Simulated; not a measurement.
# A series on the Cu3Au structure: YMg3, Mg3Zr, Mg3Rh: table of relaxed lattice constants and trends from a Python script

The task is a table of relaxed lattice constants and trends, for a series on the Cu3Au structure: YMg3, Mg3Zr, Mg3Rh.

Program: the Python package of the program. Level of theory: DFT PBEsol, plane waves, PAW. These are calculated values, not measurements.

**1. Starting point**

YMg3 Pm-3m: The structure is cubic, space group Pm-3m (No. 221). The conventional cell has a = 4.650 Å, b = 4.650 Å, c = 4.650 Å, α = 90.00°, β = 90.00°, γ = 90.00°. Y (site symmetry m-3m) is surrounded by 12 Mg at 3.29 Å. Around Mg (site symmetry 4/mmm) lie 4 Y at 3.29 Å and 8 Mg at 3.29 Å.

Mg3Zr Pm-3m: The structure is cubic, space group Pm-3m (No. 221). Conventional cell: a = 4.440 Å, b = 4.440 Å, c = 4.440 Å, α = 90.00°, β = 90.00°, γ = 90.00°. Zr (site symmetry m-3m) is surrounded by 12 Mg at 3.14 Å. Around Mg (site symmetry 4/mmm) lie 4 Zr at 3.14 Å and 8 Mg at 3.14 Å.

Mg3Rh Pm-3m: It takes space group Pm-3m (No. 221, cubic). The conventional cell has a = 3.980 Å, b = 3.980 Å, c = 3.980 Å, α = 90.00°, β = 90.00°, γ = 90.00°. Around Rh (site symmetry m-3m) lie 12 Mg at 2.81 Å. Mg (site symmetry 4/mmm) is surrounded by 4 Rh at 2.81 Å and 8 Mg at 2.81 Å.

The script holds or builds the structure itself.

**2. Script**

series_ymg3.py reads:

```python
"""Element substitution on the Cu3Au prototype."""

import dft as az
import numpy as np
import pandas as pd


def cu3au(first, second, a):
    return (
        az.Lattice.cubic(a)
        .space_group(221)
        .atom(first, (0, 0, 0))
        .atom(second, (0, 0.5, 0.5))
    )


def solve(name, crystal, relax=True):
    calc = (
        crystal.calculation()
        .functional(az.Functional.PBESOL)
        .basis(520)
        .kpoints(spacing=0.27)
        .occupations("fermi_dirac", width=0.05)
        .stress()
        .band_table()
    )
    if relax:
        calc = calc.relax(force_tolerance=0.01, max_steps=40, cell=True)
    return calc.run(threads=1)

def bulk_modulus(name, outcome, step=0.01):
    # B = -V dP/dV from the pressures of two uniformly scaled cells, atoms held at their fractions
    pressure = []
    for factor in (1 - step, 1.0, 1 + step):
        cell = az.Crystal(lattice=az.Lattice.of(outcome.lattice.cell_ang * factor ** (1 / 3)))
        for site in outcome.report["lattice"]["sites"]:
            cell = cell.atom(site["symbol"], site["position_frac"])
        pressure.append(np.trace(solve(name, cell, relax=False).report["stress_gpa"]) / 3)
    slope, bend = (pressure[0] - pressure[2]) / (2 * step), abs(pressure[0] + pressure[2] - 2 * pressure[1])
    # a jump of mesh or basis between the cells shows as a kink: no modulus then
    return float(slope) if bend < 12 * step**2 * abs(slope) + 0.15 and abs(pressure[1]) < 1.5 else float("nan")


def volume_per_atom(outcome):
    return abs(np.linalg.det(outcome.lattice.cell_ang)) / len(outcome.lattice.sites)


def main() -> None:
    # the lattice constants below are starting guesses
    phases = {}
    phases["YMg3"] = cu3au("Y", "Mg", 4.65)
    phases["Mg3Zr"] = cu3au("Zr", "Mg", 4.44)
    phases["Mg3Rh"] = cu3au("Rh", "Mg", 3.98)

    done = {}
    for name, crystal in phases.items():
        done[name] = solve(name, crystal)
        print(f"{name}: {done[name].report['energy_sigma0_ev']:.4f} eV, {len(done[name].lattice.sites)} atoms")

    rows = [(name, float(np.linalg.norm(o.lattice.cell_ang[0])), volume_per_atom(o), bulk_modulus(name, o)) for name, o in done.items()]
    print(pd.DataFrame(rows, columns=["compound", "a (A)", "V (A^3/atom)", "B (GPa)"]).round(4).to_string(index=False))


if __name__ == "__main__":
    main()
```

**3. The input behind the calls**

The engine receives this input (first run):

```yaml
crystal:
  lattice:
    bravais: cubic
    a: 4.65
  space_group: 221
  atoms:
    - { symbol: "Y", position: [0.0, 0.0, 0.0] }
    - { symbol: Mg, position: [0.0, 0.5, 0.5] }
basis:
  ecutwfc: 520.0
kpoints:
  mp_grid:
    kspacing: 0.27
hamiltonian:
  xc: pbesol
scf:
  occupations:
    method: fermi_dirac
    width: 0.05
relax:
  f_tol: 0.01
  max_steps: 40
  cell: {}
output:
  stress: true
  eigenvalues: true
```

**4. The run**

Command:

```bash
> python series_ymg3.py
```

What it wrote:

```text
YMg3: -9531.5411 eV, 4 atoms
Mg3Zr: -9864.5799 eV, 4 atoms
Mg3Rh: -12075.7395 eV, 4 atoms
compound  a (A)  V (A^3/atom)  B (GPa)
    YMg3 4.6258       24.7452  42.1616
   Mg3Zr 4.4196       21.5819  57.1218
   Mg3Rh 4.0975       17.1986  75.1996
```

Wall time 33 s (1 thread of Intel Xeon 6975P-C (Granite Rapids), shared host); peak memory 0.55 GiB.

Lines on the test bed's own set-up are left out of the output.

**5. What each run gave**

From the records of these 12 runs:

```tsv
run	kind of run	system	energy (eV/atom)	final volume (Å³/atom)	pressure (GPa)	SCF cycles in all	CPU time (s)
1	relaxation	YMg3 (4 atoms)	-2382.8853	24.75	0.02	15	4.8
2	relaxation	Mg3Zr (4 atoms)	-2466.1450	21.58	-0.01	19	5.9
3	relaxation	Mg3Rh (4 atoms)	-3018.9349	17.20	0.01	31	5.9
4	single point	YMg3 (4 atoms)	-2382.8849	24.50	0.45	6	1.3
5	single point	YMg3 (4 atoms)	-2382.8853	24.75	0.02	6	1.3
6	single point	YMg3 (4 atoms)	-2382.8850	24.99	-0.40	6	1.3
7	single point	Mg3Zr (4 atoms)	-2466.1446	21.37	0.58	7	1.5
8	single point	Mg3Zr (4 atoms)	-2466.1450	21.58	-0.01	7	1.4
9	single point	Mg3Zr (4 atoms)	-2466.1446	21.80	-0.56	7	1.4
10	single point	Mg3Rh (4 atoms)	-3018.9345	17.03	0.78	6	1
11	single point	Mg3Rh (4 atoms)	-3018.9349	17.20	0.01	6	1
12	single point	Mg3Rh (4 atoms)	-3018.9345	17.37	-0.72	6	1
```

Energies are extrapolated to zero smearing width, as in the script. Totals carry meaning only in balanced differences at one level of theory.

**6. The relaxation of run 1, step by step**

Relaxation path:

```
step  E - E(step 1) (eV/cell)  largest force component (eV/Å)  pressure (GPa)  volume (Å³)
   1                   0.0000                          0.0000           -0.62       100.54
   2                  -0.0030                          0.0000            0.02        98.98
   3                  -0.0030                          0.0000            0.02        98.98
```

Step 1 is the start. Step 3 repeats the geometry before it on a plane-wave basis chosen anew for that cell, so its energy need not be comparable with the rows above.

|  | before | after | change |
| --- | --- | --- | --- |
| a (Å) | 4.650 | 4.626 | -0.5 % |
| b (Å) | 4.650 | 4.626 | -0.5 % |
| c (Å) | 4.650 | 4.626 | -0.5 % |
| volume (Å³/atom) | 25.14 | 24.75 | -1.6 % |
| shortest distance (Å) | 3.288 | 3.271 | -0.5 % |
| space group (0.01 Å) | Pm-3m | Pm-3m | same |

The run keeps the 48 symmetry operations of the start, so it could not have lowered the symmetry.

**7. The relaxation of run 3, step by step**

Step by step:

| step | E - E(step 1) (eV/cell) | largest force component (eV/Å) | pressure (GPa) | volume (Å³) |
| --- | --- | --- | --- | --- |
| 1 | 0.0000 | 0.0000 | 7.87 | 63.04 |
| 2 | -0.1276 | 0.0000 | -1.03 | 69.78 |
| 3 | -0.1308 | 0.0000 | -0.14 | 68.92 |
| 4 | -0.1308 | 0.0000 | 0.00 | 68.79 |
| 5 | -0.1311 | 0.0000 | 0.01 | 68.79 |

Step 1 is the start. Step 5 repeats the geometry before it on a plane-wave basis chosen anew for that cell, so its energy need not be comparable with the rows above.

|  | before | after | change |
| --- | --- | --- | --- |
| a (Å) | 3.980 | 4.097 | +3.0 % |
| b (Å) | 3.980 | 4.097 | +3.0 % |
| c (Å) | 3.980 | 4.097 | +3.0 % |
| volume (Å³/atom) | 15.76 | 17.20 | +9.1 % |
| shortest distance (Å) | 2.814 | 2.897 | +3.0 % |
| space group (0.01 Å) | Pm-3m | Pm-3m | same |

Forces and stress were held to the start's 48 operations: a distortion of lower symmetry was not tested.

**8. Outcome**

| quantity | value |
| --- | --- |
| runs compared | 12 |
| YMg3 (run 1): relaxed volume, space group | 24.75 Å³/atom, Pm-3m |
| Mg3Zr (run 2): relaxed volume, space group | 21.58 Å³/atom, Pm-3m |
| Mg3Rh (run 3): relaxed volume, space group | 17.20 Å³/atom, Pm-3m |

In words: From smallest to largest: Mg3Rh (17.20 Å³), Mg3Zr (21.58 Å³) and YMg3 (24.75 Å³). The largest is 44 % above the smallest. In run 1, the volume shrank by 1.6 % over 1 move, and the space group stayed Pm-3m. In run 3, over 3 moves the cell grew by 9.1 % in volume, and the space group stayed Pm-3m. The run is spin-unpolarised. For the metals among these cells the mesh is coarse, so their volumes and pressures are rough. The bulk modulus is taken at fixed shape and positions, an upper value where these are free. Pressure is positive in compression. The cells are built on a prototype by substitution; a member may or may not take this structure in nature. Whether this is the phase that is stable at ambient conditions was not tested.
